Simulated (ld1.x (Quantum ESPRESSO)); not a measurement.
# A TM potential for Ho, from input to tests

Aim: build the potential from the settings below, then test how well it stands in for the atom: other configurations, scattering, ghost states and the plane-wave cutoff that it needs.

The numbers are computed with ld1.x (Quantum ESPRESSO) 7.5 (PBE, scalar-relativistic, spin-unpolarised reference atom).

## (1) Starting point

The settings as typed:

```
element                 : holmium (Ho, Z = 67)
type                    : norm-conserving Troullier–Martins (Kleinman–Bylander form)
frozen core             : [Xe]
valence charge          : 13
reference configuration : 4f11 5d0 6s2 6p0
partial waves           : 6s (bound): rc 2.85 bohr; 6p (bound, empty): rc 3.80 bohr; 5d (bound, empty): rc 2.90 bohr; 4f (bound): rc 1.30 bohr
local potential         : all-electron potential smoothed inside 1.40 bohr (lloc = -1)
core correction         : Bessel-smoothed model core inside 0.95 bohr
```

The outer shells as boxes (Hund's rule for the drawing; the calculation is spin-unpolarised):

```
[Xe] core
4f [↑↓][↑↓][↑↓][↑↓][↑ ][↑ ][↑ ]
5d [  ][  ][  ][  ][  ]
6s [↑↓]
6p [  ][  ][  ]
```

## (2) The generation run

The input, Ho.in:

```
 &input
   title='Ho', zed=67., rel=1, dft='PBE', iswitch=3,
   config='[Xe] 4f11 5d0 6s2 6p0',
   nld=4, rlderiv=4.10, eminld=-2.0, emaxld=5.0, deld=0.02
 /
 &inputp
   pseudotype=2, tm=.true., lloc=-1, rcloc=1.40,
   nlcc=.true., new_core_ps=.true., rcore=0.95,
   file_pseudopw='Ho.UPF', file_wfcaegen='ae.wfc', file_wfcncgen='nc.wfc', file_beta='beta', file_chi='chi'
 /
4
6S  1  0   2.00   0.00  2.85  2.85  0.0
6P  2  1   0.00   0.00  3.80  3.80  0.0
5D  3  2   0.00   0.00  2.90  2.90  0.0
4F  4  3  11.00   0.00  1.30  1.30  0.0
 &test
   configts(1)='4f11 5d0 6s2 6p0'
 /
```

On the command line:

```console
$ ld1.x < Ho.in > Ho.out
```

The output, Ho.out (without the banner and most projector matrices):

```text
     Program LD1 v.7.5
     --------------------------- All-electron run ----------------------------

     Ho
     scalar relativistic calculation

     atomic number is 67.00
     dft =PBE   lsd =0 sic =0 latt =0  beta=0.20 tr2=1.0E-14
     Exchange-correlation= PBE
                           (   1   4   3   4   0   0   0)
     mesh =1265 r(mesh) =  99.01857 a.u. xmin = -7.00 dx = 0.01250
     1 Ry =  13.60569312 eV, c = 137.03599908

     n l     nl                  e(Ry)          e(Ha)          e(eV)
     1 0     1S 1( 2.00)     -4079.2450     -2039.6225    -55500.9551
     2 0     2S 1( 2.00)      -682.3114      -341.1557     -9283.3201
     2 1     2P 1( 6.00)      -604.4129      -302.2064     -8223.4560
     3 0     3S 1( 2.00)      -152.3901       -76.1951     -2073.3734
     3 1     3P 1( 6.00)      -128.5900       -64.2950     -1749.5567
     4 0     4S 1( 2.00)       -30.0998       -15.0499      -409.5280
     4 1     4P 1( 6.00)       -22.2694       -11.1347      -302.9907
     3 2     3D 1(10.00)       -98.4148       -49.2074     -1339.0017
     5 0     5S 1( 2.00)        -3.7025        -1.8513       -50.3753
     5 1     5P 1( 6.00)        -1.9011        -0.9505       -25.8656
     4 2     4D 1(10.00)       -11.6975        -5.8488      -159.1532
     4 3     4F 1(11.00)        -0.2309        -0.1155        -3.1421
     5 2     5D 1( 0.00)        -0.0766        -0.0383        -1.0416
     6 0     6S 1( 2.00)        -0.2784        -0.1392        -3.7880
     6 1     6P 1( 0.00)        -0.0843        -0.0421        -1.1463

     final scf error:  9.4E-15 reached in  24 iterations

     Etot =  -25232.704068 Ry,  -12616.352034 Ha, -343308.428208 eV

     Ekin =   27292.082600 Ry,   13646.041300 Ha,  371327.700541 eV
     Encl =  -61840.447780 Ry,  -30920.223890 Ha, -841382.155079 eV
     Eh   =    9856.161961 Ry,    4928.080980 Ha,  134099.915006 eV
     Exc  =    -540.500848 Ry,    -270.250424 Ha,   -7353.888677 eV

     normalization and overlap integrals

     s(1S/1S) =  1.000000  <r> =   0.0207  <r2> =    0.0006  r(max) =   0.0132
     s(2S/2S) =  1.000000  <r> =   0.0881  <r2> =    0.0092  r(max) =   0.0749
     s(2P/2P) =  1.000000  <r> =   0.0781  <r2> =    0.0074  r(max) =   0.0605
     s(3S/3S) =  1.000000  <r> =   0.2298  <r2> =    0.0604  r(max) =   0.2113
     s(3P/3P) =  1.000000  <r> =   0.2289  <r2> =    0.0607  r(max) =   0.2086
     s(4S/4S) =  1.000000  <r> =   0.5188  <r2> =    0.3038  r(max) =   0.4821
     s(4P/4P) =  1.000000  <r> =   0.5501  <r2> =    0.3443  r(max) =   0.5068
     s(3D/3D) =  1.000000  <r> =   0.2079  <r2> =    0.0507  r(max) =   0.1687
     s(5S/5S) =  1.000000  <r> =   1.2768  <r2> =    1.8375  r(max) =   1.1420
     s(5P/5P) =  1.000000  <r> =   1.5214  <r2> =    2.6430  r(max) =   1.2941
     s(4D/4D) =  1.000000  <r> =   0.5964  <r2> =    0.4131  r(max) =   0.5261
     s(4F/4F) =  1.000001  <r> =   0.8561  <r2> =    1.0316  r(max) =   0.5261
     s(5D/5D) =  1.000000  <r> =   3.5967  <r2> =   16.9538  r(max) =   2.1071
     s(6S/6S) =  1.000000  <r> =   4.0657  <r2> =   18.8738  r(max) =   3.4308
     s(6P/6P) =  1.000000  <r> =   5.9222  <r2> =   40.6555  r(max) =   4.7484

     ------------------------ End of All-electron run ------------------------

     --------------------- Generating NC pseudopotential ---------------------

      Generating local potential from pseudized AE potential:
      Matching radius rcloc =   1.4000

      Local pseudo, rcloc= 1.412 Estimated cut-off energy=    12.51 Ry

      Computing core charge for nlcc:

       r > 0.96 : true rho core
      Core charge pseudized with two Bessel functions
      Integrated core pseudo-charge :  21.25

      Wfc   6S  rcut= 2.844  Using Troullier-Martins method

      Wfc   6P  rcut= 3.839  Using Troullier-Martins method

      Wfc   5D  rcut= 2.916  Using Troullier-Martins method

      Wfc   4F  rcut= 1.310  Using Troullier-Martins method

     ------------------- End of pseudopotential generation -------------------

     [... the all-electron block is printed once more ...]


     Computing logarithmic derivative in   4.11269
     Computing logarithmic derivative in   4.11269
     Computing the partial wave expansion
     R is outside the sphere for l=    0 j= 0.00
     R is outside the sphere for l=    1 j= 0.00
     R is outside the sphere for l=    2 j= 0.00
     R is outside the sphere for l=    3 j= 0.00

     ---------------------- Testing the pseudopotential ----------------------

     Ho
     scalar relativistic calculation

     atomic number is 67.00   valence charge is 13.00
     dft =PBE   lsd =0 sic =0 latt =0  beta=0.20 tr2=1.0E-14
     mesh =1265 r(mesh) =  99.01857 xmin = -7.00 dx = 0.01250

     n l     nl             e AE (Ry)        e PS (Ry)    De AE-PS (Ry)
     4 3     4F   1(11.00)       -0.23094       -0.23094       -0.00000
     3 2     5D   1( 0.00)       -0.07655       -0.07655       -0.00000
     1 0     6S   1( 2.00)       -0.27842       -0.27842        0.00000
     2 1     6P   1( 0.00)       -0.08425       -0.08425       -0.00000

     eps = 8.7E-15  iter = 14

     Etot =  -25232.704068 Ry,  -12616.352034 Ha, -343308.428208 eV
     Etotps =  -185.957078 Ry,     -92.978539 Ha,   -2530.074940 eV

     Ekin =     338.767800 Ry,     169.383900 Ha,    4609.170722 eV
     Encl =    -403.697858 Ry,    -201.848929 Ha,   -5492.589171 eV
     Ehrt =     139.421655 Ry,      69.710828 Ha,    1896.928257 eV
     Ecxc =     -79.590376 Ry,     -39.795188 Ha,   -1082.882228 eV
     (Ecc =     -46.017318 Ry,     -23.008659 Ha,    -626.097505 eV)
     Epseu=    -180.858299 Ry,     -90.429150 Ha,   -2460.702521 eV

     ---------------------- End of pseudopotential test ----------------------
```

Wall time 3.6 s (1 thread of Intel Xeon Platinum 8375C at 2.90GHz, shared host). (Generation and the later configuration tests together.)

All-electron and pseudo partial waves u(r) = r·R(r), from the program's wave files:

| r (bohr) | 6p AE | 6p PS |
| --- | --- | --- |
| 0.190 | -0.0596 | 0.0012 |
| 0.380 | 0.0892 | 0.0049 |
| 0.570 | 0.0493 | 0.0111 |
| 0.760 | -0.0674 | 0.0197 |
| 0.950 | -0.1474 | 0.0308 |
| 1.140 | -0.1732 | 0.0445 |
| 1.330 | -0.1572 | 0.0607 |
| 1.520 | -0.1152 | 0.0795 |
| 1.710 | -0.0597 | 0.1009 |
| 1.900 | 0.0011 | 0.1250 |
| 2.090 | 0.0620 | 0.1515 |
| 2.280 | 0.1201 | 0.1804 |
| 2.470 | 0.1738 | 0.2113 |
| 2.660 | 0.2225 | 0.2435 |
| 2.850 | 0.2660 | 0.2763 |
| 3.040 | 0.3043 | 0.3085 |
| 3.230 | 0.3376 | 0.3389 |
| 3.420 | 0.3661 | 0.3663 |
| 3.610 | 0.3899 | 0.3899 |
| 3.800 | 0.4092 | 0.4092 |
| 3.990 | 0.4244 | 0.4244 |
| 4.180 | 0.4356 | 0.4356 |
| 4.370 | 0.4431 | 0.4431 |
| 4.560 | 0.4475 | 0.4475 |
| 4.750 | 0.4490 | 0.4490 |
| 4.940 | 0.4479 | 0.4479 |

## (3) Configuration tests

The input, Ho.test.in:

```
 &input
   title='Ho', zed=67., rel=1, dft='PBE', iswitch=2,
   config='[Xe] 4f11 5d0 6s2 6p0'
 /
 &test
   file_pseudo='Ho.UPF', nconf=8,
   configts(1)='4f11 5d0 6s2 6p0',
   configts(2)='4f11 5d0 6s1 6p0',
   configts(3)='4f11 5d0 6s0 6p0',
   configts(4)='4f10 5d0 6s0 6p0',
   configts(5)='4f10 5d1 6s1 6p0',
   configts(6)='4f10 5d1 6s2 6p0',
   configts(7)='4f11 5d0.5 6s1.5 6p0',
   configts(8)='4f11 5d0 6s0 6p2'
 /
```

On the command line:

```console
$ ld1.x < Ho.test.in > Ho.test.out
```

Ho.test.out, the pseudopotential blocks, each with the warnings that came before it:

```text
     ---------------------- Testing the pseudopotential ----------------------

     Ho
     scalar relativistic calculation

     atomic number is 67.00   valence charge is 13.00
     dft =PBE   lsd =0 sic =0 latt =0  beta=0.20 tr2=1.0E-14
     mesh =1265 r(mesh) =  99.01857 xmin = -7.00 dx = 0.01250

     n l     nl             e AE (Ry)        e PS (Ry)    De AE-PS (Ry)
     4 3     4F   1(11.00)       -0.23094       -0.23094       -0.00000
     3 2     5D   1( 0.00)       -0.07655       -0.07655       -0.00000
     1 0     6S   1( 2.00)       -0.27842       -0.27842        0.00000
     2 1     6P   1( 0.00)       -0.08425       -0.08425       -0.00000

     eps = 1.0E-16  iter = 15

     Etot =  -25232.704068 Ry,  -12616.352034 Ha, -343308.428208 eV
     Etotps =  -185.957078 Ry,     -92.978539 Ha,   -2530.074942 eV

     Ekin =     338.767800 Ry,     169.383900 Ha,    4609.170724 eV
     Encl =    -403.697859 Ry,    -201.848929 Ha,   -5492.589180 eV
     Ehrt =     139.421656 Ry,      69.710828 Ha,    1896.928263 eV
     Ecxc =     -79.590376 Ry,     -39.795188 Ha,   -1082.882229 eV
     (Ecc =     -46.017318 Ry,     -23.008659 Ha,    -626.097505 eV)
     Epseu=    -180.858299 Ry,     -90.429150 Ha,   -2460.702521 eV

     ---------------------- End of pseudopotential test ----------------------

     Warning: n=2, l=1 expected 0 nodes, found 1
     ---------------------- Testing the pseudopotential ----------------------

     Ho
     [...]
     n l     nl             e AE (Ry)        e PS (Ry)    De AE-PS (Ry)
     4 3     4F   1(11.00)       -0.70925       -0.70351       -0.00574  !
     3 2     5D   1( 0.00)       -0.49731       -0.49634       -0.00096
     1 0     6S   1( 1.00)       -0.65789       -0.65816        0.00028
     2 1     6P   1( 0.00)       -0.40079       -0.46115        0.06036  !

     eps = 9.1E-15  iter =  9

     Etot =  -25232.240386 Ry,  -12616.120193 Ha, -343302.119494 eV
     Etotps =  -185.493323 Ry,     -92.746661 Ha,   -2523.765225 eV
     dEtot_ae =       0.463682 Ry
     dEtot_ps =       0.463756 Ry,   Delta E=      -0.000074 Ry

     [...]
     ---------------------- End of pseudopotential test ----------------------

     Warning: n=1, l=0 expected 0 nodes, found 1
     ---------------------- Testing the pseudopotential ----------------------

     Ho
     [...]
     n l     nl             e AE (Ry)        e PS (Ry)    De AE-PS (Ry)
     4 3     4F   1(11.00)       -1.26996       -1.27392        0.00396
     3 2     5D   1( 0.00)       -0.99377       -1.00223        0.00846  !
     1 0     6S   1( 0.00)       -1.08035       -1.23532        0.15497  !
     2 1     6P   1( 0.00)       -0.75086       -0.75086        0.00000

     eps = 9.3E-15  iter =  7

     Etot =  -25231.372311 Ry,  -12615.686156 Ha, -343290.308738 eV
     Etotps =  -184.621064 Ry,     -92.310532 Ha,   -2511.897546 eV
     dEtot_ae =       1.331757 Ry
     dEtot_ps =       1.336014 Ry,   Delta E=      -0.004257 Ry

     [...]
     ---------------------- End of pseudopotential test ----------------------

     Warning: n=4, l=3 expected 0 nodes, found 1
     ---------------------- Testing the pseudopotential ----------------------

     Ho
     [...]
     n l     nl             e AE (Ry)        e PS (Ry)    De AE-PS (Ry)
     4 3     4F   1(10.00)       -2.57904       -2.77582        0.19679  !
     3 2     5D   1( 0.00)       -1.83203       -1.90559        0.07356  !
     1 0     6S   1( 0.00)       -1.71921       -1.71921        0.00000
     2 1     6P   1( 0.00)       -1.29305       -1.29305        0.00000

     eps = 6.7E-15  iter =  7

     Etot =  -25229.464161 Ry,  -12614.732080 Ha, -343264.347028 eV
     Etotps =  -182.624332 Ry,     -91.312166 Ha,   -2484.730623 eV
     dEtot_ae =       3.239907 Ry
     dEtot_ps =       3.332746 Ry,   Delta E=      -0.092839 Ry

     [...]
     ---------------------- End of pseudopotential test ----------------------

     BEWARE! Errors in PS-KS equations
     Warning: n=3, l=2 expected 0 nodes, found 1
     ---------------------- Testing the pseudopotential ----------------------

     Ho
     [...]
     n l     nl             e AE (Ry)        e PS (Ry)    De AE-PS (Ry)
     4 3     4F   1(10.00)       -1.16614       -1.85442        0.68827  !
     3 2     5D   1( 1.00)       -0.60243       -1.14725        0.54482  !
     1 0     6S   1( 1.00)       -0.71046       -0.71046        0.00000
     2 1     6P   1( 0.00)       -0.43038       -0.43038        0.00000

     eps = 1.6E-15  iter = 26

     Etot =  -25231.855500 Ry,  -12615.927750 Ha, -343296.882852 eV
     Etotps =  -184.851946 Ry,     -92.425973 Ha,   -2515.038844 eV
     dEtot_ae =       0.848568 Ry
     dEtot_ps =       1.105133 Ry,   Delta E=      -0.256565 Ry

     [...]
     ---------------------- End of pseudopotential test ----------------------

     BEWARE! Errors in PS-KS equations
     ---------------------- Testing the pseudopotential ----------------------

     Ho
     [...]
     n l     nl             e AE (Ry)        e PS (Ry)    De AE-PS (Ry)
     4 3     4F   1(10.00)       -0.68777       -0.00000       -0.68777  !
     3 2     5D   1( 1.00)       -0.16162       -0.00000       -0.16162  !
     1 0     6S   1( 2.00)       -0.31880       -0.00000       -0.31880  !
     2 1     6P   1( 0.00)       -0.09792       -0.09792        0.00000

     eps = 6.4E-17  iter = 63

     Etot =  -25232.365667 Ry,  -12616.182834 Ha, -343303.824039 eV
     Etotps =   -46.017318 Ry,     -23.008659 Ha,    -626.097508 eV
     dEtot_ae =       0.338400 Ry
     dEtot_ps =     139.939760 Ry,   Delta E=    -139.601360 Ry

     [...]
     ---------------------- End of pseudopotential test ----------------------

     ---------------------- Testing the pseudopotential ----------------------

     Ho
     [...]
     n l     nl             e AE (Ry)        e PS (Ry)    De AE-PS (Ry)
     4 3     4F   1(11.00)       -0.20441       -0.19875       -0.00566  !
     3 2     5D   1( 0.50)       -0.06590       -0.06555       -0.00035
     1 0     6S   1( 1.50)       -0.27133       -0.27185        0.00051
     2 1     6P   1( 0.00)       -0.08371       -0.08432        0.00061

     eps = 8.0E-15  iter = 12

     Etot =  -25232.602245 Ry,  -12616.301122 Ha, -343307.042838 eV
     Etotps =  -185.854935 Ry,     -92.927468 Ha,   -2528.685217 eV
     dEtot_ae =       0.101823 Ry
     dEtot_ps =       0.102143 Ry,   Delta E=      -0.000320 Ry

     [...]
     ---------------------- End of pseudopotential test ----------------------

     BEWARE! Errors in PS-KS equations
     ---------------------- Testing the pseudopotential ----------------------

     Ho
     [...]
     n l     nl             e AE (Ry)        e PS (Ry)    De AE-PS (Ry)
     4 3     4F   1(11.00)       -0.43731       -1.27392        0.83662  !
     3 2     5D   1( 0.00)       -0.22294       -0.22294        0.00000
     1 0     6S   1( 0.00)       -0.38958       -0.38958        0.00000
     2 1     6P   1( 2.00)       -0.17001       -0.17001        0.00000

     eps = 5.2E-15  iter = 22

     Etot =  -25232.289782 Ry,  -12616.144891 Ha, -343302.791566 eV
     Etotps =  -184.961090 Ry,     -92.480545 Ha,   -2516.523837 eV
     dEtot_ae =       0.414286 Ry
     dEtot_ps =       0.995988 Ry,   Delta E=      -0.581702 Ry

     [...]
     ---------------------- End of pseudopotential test ----------------------
```

3 tests gave no usable energy difference (4f10 5d1 6s1 6p0; 4f10 5d1 6s2 6p0; 4f11 5d0 6s0 6p2).

Excitation and ionisation energies from 4f11 5d0 6s2 6p0, with the error of the potential. A star marks tests that logged a warning.

```csv
valence configuration,charge,ΔE all-electron (eV),error AE − PS (meV)
4f11 5d0 6s1 6p0 *,+1,6.309,-1.0
4f11 5d0 6s0 6p0 *,+2,18.119,-58
4f10 5d0 6s0 6p0 *,+3,44.081,-1263
4f11 5d0.5 6s1.5 6p0,0,1.385,-4.4
```

## (4) Logarithmic derivatives

Taken from the files of the generation run. The phase is arctan(r·u′/u) with u = r·R, unwrapped, with energies in Ry. A pole is an energy at which the radial function vanishes at the test radius. The pseudo phase is shifted by a multiple of π to meet the all-electron one at the reference energy. Levels narrower than the energy grid can be missing from the poles. The last column is the largest difference on the grid between −1 and +1 Ry.

| channel | radius (bohr) | reference (Ry) | poles AE | poles PS | window around the reference with phases within 0.05 rad (Ry) | largest difference near zero (rad) |
| --- | --- | --- | --- | --- | --- | --- |
| s | 4.11 | -0.28 | 0.37, 3.79 | 0.24, 0.67, 4.19 | below 0.2 | 3.066 |
| p | 4.11 | -0.08 | -1.89, 1.08, 4.74 | 0.84, 2.48 | -1.8 to 0.7 | 0.071 |
| d | 4.11 | -0.08 | 0.16, 2.47 | 0.16, 2.47 | below 4.1 | 0.001 |
| f | 4.11 | -0.23 | -0.23, 1.83, 4.67 | -0.23, 1.84, 4.80 | below 2.8 | 0.013 |

Phases (rad) along the scan:

| E (Ry) | s AE | s PS | p AE | p PS |
| --- | --- | --- | --- | --- |
| -2.00 | 1.373 | 1.372 | 1.358 | -1.757 |
| -1.52 | 1.329 | 1.328 | -1.781 | -1.790 |
| -1.04 | 1.237 | 1.234 | -1.841 | -1.847 |
| -0.56 | 0.834 | 0.829 | -1.974 | -1.980 |
| -0.08 | -1.247 | -1.254 | -2.646 | -2.646 |
| 0.40 | -1.581 | -2.077 | -4.377 | -4.410 |
| 0.88 | -1.714 | -4.780 | -4.660 | -4.731 |
| 1.36 | -1.910 | -4.909 | -4.772 | -5.194 |
| 1.84 | -3.046 | -5.206 | -4.879 | -7.660 |
| 2.32 | -4.390 | -6.991 | -5.123 | -7.826 |
| 2.80 | -4.585 | -7.621 | -6.847 | -7.901 |
| 3.28 | -4.662 | -7.753 | -7.614 | -7.976 |
| 3.76 | -4.710 | -7.815 | -7.750 | -8.121 |
| 4.24 | -4.750 | -7.858 | -7.811 | -9.066 |
| 4.72 | -4.793 | -7.896 | -7.852 | -10.673 |

## (5) Plane-wave convergence, by spherical Bessel functions

A separate test, outside the generator: the pseudo-atom's Hamiltonian at the reference potential is diagonalised in spherical Bessel functions j_l(qr) that vanish at 20 bohr, with q² up to the cutoff.

All-electron valence levels (Ry): 6s -0.2784, 6p -0.0843, 5d -0.0766, 4f -0.2309. The lowest levels of each channel (Ry) by cutoff; the last column sums, over occupied levels, occupation times the distance from the level at 400 Ry. A positive value at high cutoff is not a bound level.

| cutoff (Ry) | s #1 | s #2 | p #1 | p #2 | d #1 | f #1 | Σ f·Δε (mRy) |
| --- | --- | --- | --- | --- | --- | --- | --- |
| 8 | -6.9088 | -0.2775 | -1.2748 | -0.0842 | -0.0435 | 0.0955 | 3592.7 |
| 18 | -10.4651 | -0.2783 | -3.9662 | -0.0842 | -0.0763 | 0.0955 | 3590.9 |
| 35 | -11.4208 | -0.2784 | -5.1102 | -0.0842 | -0.0765 | 0.0955 | 3590.8 |
| 55 | -11.5362 | -0.2784 | -5.2441 | -0.0842 | -0.0765 | 0.0955 | 3590.8 |
| 90 | -11.5433 | -0.2784 | -5.2565 | -0.0842 | -0.0765 | 0.0955 | 3590.6 |
| 140 | -11.5434 | -0.2784 | -5.2567 | -0.0842 | -0.0765 | 0.0687 | 3295.7 |
| 230 | -11.5434 | -0.2784 | -5.2567 | -0.0842 | -0.0765 | -0.2300 | 10.5 |
| 260 | -11.5434 | -0.2784 | -5.2567 | -0.0842 | -0.0765 | -0.2304 | 5.1 |
| 400 | -11.5434 | -0.2784 | -5.2567 | -0.0842 | -0.0765 | -0.2309 | 0.0 |

The sum stays within 10 mRy from 260 Ry and within 1 mRy only somewhere over 300 Ry. The sum leaves out empty levels, which can need more. Ghost test: ghost states, bound below the all-electron valence or empty levels of the same l: s at -157.1 eV, p at -71.5 eV.

## (6) Summary of results

| quantity | value |
| --- | --- |
| cutoffs for 10 and 1 mRy, occupied levels | 260 Ry and over 300 Ry |
| bound ghosts | s at -157.06 eV, p at -71.52 eV |
| largest test error (AE − PS) | -1263 meV, for 4f10 5d0 6s0 6p0 (one of 6 tests with a warning) (3 tests unsolved) |
| largest phase difference near zero energy, channels read | 3.066 rad |

In words: It has a bound ghost (s, p), a state that the atom doesn't have, and that rules the file out. The worst unpolarised test, 4f10 5d0 6s0 6p0, is off by 1263 meV on 44.1 eV; by total energies transferability rates as poor. Of the tests 3 gave no usable energy difference, which is a warning in itself. It counts as very hard, with 260 Ry needed at the looser tolerance. The tighter tolerance needs over 300 Ry, and converged work needs a cutoff nearer that. The slowest occupied level is 4f: taken alone it needs 230 Ry to come within 1 mRy, against 8 Ry for 6s. Of the channels read, s scatters worst near zero energy, by up to 3.07 rad. A step near π is an extra or missing state, not a misfit of shape.
